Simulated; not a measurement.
# ZrSeS: what a guessed cell relaxes into, part 3 of 3

The task: take a trial cell of ZrSeS to zero force and stress.

DFT PBE, scalar-relativistic, plane waves, PAW. Earlier steps stand in the parts before.

### Step 4. Full relaxation

The end of the coarse run is the new start.

The input, input.yaml:

```yaml
crystal:
  lattice:
    - [3.7477424698, 0.0, 0.0]
    - [-1.8738712349, 3.2456401857, 0.0]
    - [0.0, 0.0, 29.89394248]
  atoms:
    - { symbol: Zr, position: [0.0, 0.0, 0.297280306] }
    - { symbol: Se, position: [0.3333333333, 0.6666666667, 0.351920191] }
    - { symbol: S, position: [0.6666666667, 0.3333333333, 0.2509818734] }
  periodic: [true, true, false]
basis:
  ecutwfc: 420
kpoints:
  mp_grid: { grid: [12, 12, 1] }
hamiltonian:
  xc: pbe
scf:
  occupations: { method: gaussian, width: 0.02 }
output:
  forces: true
  stress: true
  eigenvalues: true
relax:
  adjacent_minimum: "off"
  f_tol: 0.01
  max_steps: 80
  cell: { stress_2d_tol: 0.02 }
```

On the command line:

```sh
$ dft run input.yaml --threads 1 --pin off --max-ram 2560MiB --backend cpu --events-out ev --progress --plain --runs-dir out
```

The log of the run, cut to the lines that bear on the results:

```text
Warning: RAYON_NUM_THREADS=1 ignored (pool sized by the plan → 1); use --threads N
[...]
Pseudopotentials: kind: paw
Pseudopotential: Zr, paw, valence charge 12, recommended cutoff 420 eV (normal), Zr.paw
Pseudopotential: Se, paw, valence charge 16, recommended cutoff 420 eV (normal), Se.paw
Pseudopotential: S, paw, valence charge 6, recommended cutoff 420 eV (normal), S.paw
Functional definition: PBE
[...]
Crystal: 3 atoms, lattice volume = 363.625 Å³
[...]
  cell:  # Å, volume = 362.3563 Å³
    - [3.74120037878016, -4.842120057803197e-19, -1.2889961003469158e-86]
    - [-1.87060018939008, 3.239974568671583, 1.0998570072014985e-85]
    - [-1.0281703076226548e-85, 9.536609597668436e-85, 29.89394248]
  atoms:
    - { symbol: Zr, position: [-9.98296482841108e-21, -2.7197034812059745e-35, 0.29726339664211815] }
    - { symbol: Se, position: [0.3333333333333333, 0.6666666666666666, 0.35208762880807587] }
    - { symbol: S, position: [0.6666666666666665, 0.3333333333333333, 0.25083134494980575] }
```

It took 75 s on 1 thread of Arm Neoverse V2, shared host; peak memory 0.55 GiB.

Step by step:

```tsv
step	energy from step 1 (eV/cell)	largest force component (eV/Å)	area (Å²)
1	0.0000	0.0258	12.164
2	0.0000	0.0600	12.117
3	-0.0003	0.0105	12.127
4	-0.0003	0.0012	12.121
5	-0.0002	0.0012	12.121
```

Step 1 is the start. The plane-wave basis is chosen anew at step 5, where the geometry repeats and the energy can jump.

```tsv
	before	after
a (Å)	3.748	3.741
b (Å)	3.748	3.741
γ (°)	120.0	120.0
area (Å²/atom)	4.05	4.04
thickness between outermost nuclei (Å)	3.02	3.03
shortest distance (Å)	2.569	2.568
layer group	p3m1 (No. 69)	p3m1 (No. 69)
```

### Step 5. The same system, input altered

The input, input.yaml:

```yaml
crystal:
  lattice:
    - [3.7412003788, 0.0, 0.0]
    - [-1.8706001894, 3.2399745687, 0.0]
    - [0.0, 0.0, 29.89394248]
  atoms:
    - { symbol: Zr, position: [0.0, 0.0, 0.2972633966] }
    - { symbol: Se, position: [0.3333333333, 0.6666666667, 0.3520876288] }
    - { symbol: S, position: [0.6666666667, 0.3333333333, 0.2508313449] }
  periodic: [true, true, false]
basis:
  ecutwfc: 420
kpoints:
  mp_grid: { grid: [12, 12, 1] }
hamiltonian:
  xc: pbe
scf:
  occupations: { method: gaussian, width: 0.02 }
  max_iter: 50
output:
  forces: true
  eigenvalues: true
  stress: true
magnetization:
  spin_polarized: true
  initial_magnetization: 1
```

On the command line:

```sh
$ dft run input.yaml --threads 1 --pin off --max-ram 2560MiB --backend cpu --events-out ev --progress --plain --runs-dir out
```

The log of the run, cut to the lines that bear on the results:

```text
Warning: RAYON_NUM_THREADS=1 ignored (pool sized by the plan → 1); use --threads N
[...]
[... 5 set-up lines as earlier in the session ...]
[...]
Crystal: 3 atoms, lattice volume = 362.356 Å³
Basis set: ecut = 420 eV, 7131 PW (Γ), exchange–correlation on 54×54×400 points (8 copies of the dense FFT grid, shifted against one another)
[...]
WARN: the starting moments were not kept: the SCF closed with an absolute magnetisation of 6.4e-6 μB, where they sum to 1 μB in size (3 sites). That is at most 0.1 of that sum. Measured as dr2_m measures the in/out step, that magnetisation stands 3.2e-12 eV from none, at or under the [...]
Free energy (F): -10559.360004 eV
[...]
E sigma→0 (E₀):  -10559.360004 eV
Fermi energy:    -5.500231 eV
[...]
--- Forces (eV/Å), atoms counted from 1 ---
  atom   1  Zr     0.00000000    -0.00000000    -0.00117621
  atom   2  Se     0.00000000     0.00000000     0.00034994
  atom   3  S      0.00000000    -0.00000000     0.00082921
[...]
--- 2D stress c σ (N/m, compression-positive) ---
       -0.002981       0.000000       0.000000
        0.000000      -0.002981       0.000000
        0.000000       0.000000       0.000000
  P = ½ c Tr σ = -0.0030 N/m
--- Band table (eV; the first three rows and the last of 38) ---
[... band rows left out ...]
[...]
```

Run time: 42 s. Hardware: 1 thread of Arm Neoverse V2, shared host; peak memory 0.67 GiB.

### Step 6. A look at that input

The program finished normally, with warnings (seeded moment not kept). Its log warns: «the starting moments were not kept: the SCF closed with an absolute magnetisation of 6.4e-6 μB, where they sum to 1 μB in size (3 sites) ...»

The suspect setting: magnetization.spin_polarized is true; magnetization.initial_magnetization is 1. The risk: unrealistic starting moment. The run ends with a total moment of 0.00 μB. Here it did no harm, as the sound run's energy shows (within 1 meV an atom).

The way back: delete magnetization.spin_polarized and magnetization.initial_magnetization (the default then holds).

```tsv
run	ending	energy change	gap (eV)	force (eV/Å)	cycles	time
step 4	converged	0	0.74	0.00	-	75 s
altered	converged	0.0 meV/atom	0.74	0.00	14	42 s
```

With the changed spin polarisation the energy stays within 0.5 meV/atom: no moment survives, so both runs end on the same non-magnetic state.

### Step 7. What came out

The summary covers parts 1 to 3. Changes of volume or cell count from the first structure of part 1.

| quantity | value |
| --- | --- |
| symmetry at the end (tolerance 0.02 Å) | layer group p3m1 (No. 69) |
| relaxed cell | a = 3.741 Å, b = 3.741 Å, γ = 120.0° |
| area | 4.04 Å²/atom |
| thickness between outermost nuclei | 3.03 Å |
| energy over the elements | -1.46 eV/atom |
| gap on the mesh | 0.74 eV |

The layer group p3m1 (No. 69) is kept, and the area per atom shrinks by 6.4 % from the first guess. It lies below the elements, which doesn't yet make it stable: competing phases were not computed in this session. No finished test with a distortion of lower symmetry is shown, so the end may be a saddle point.
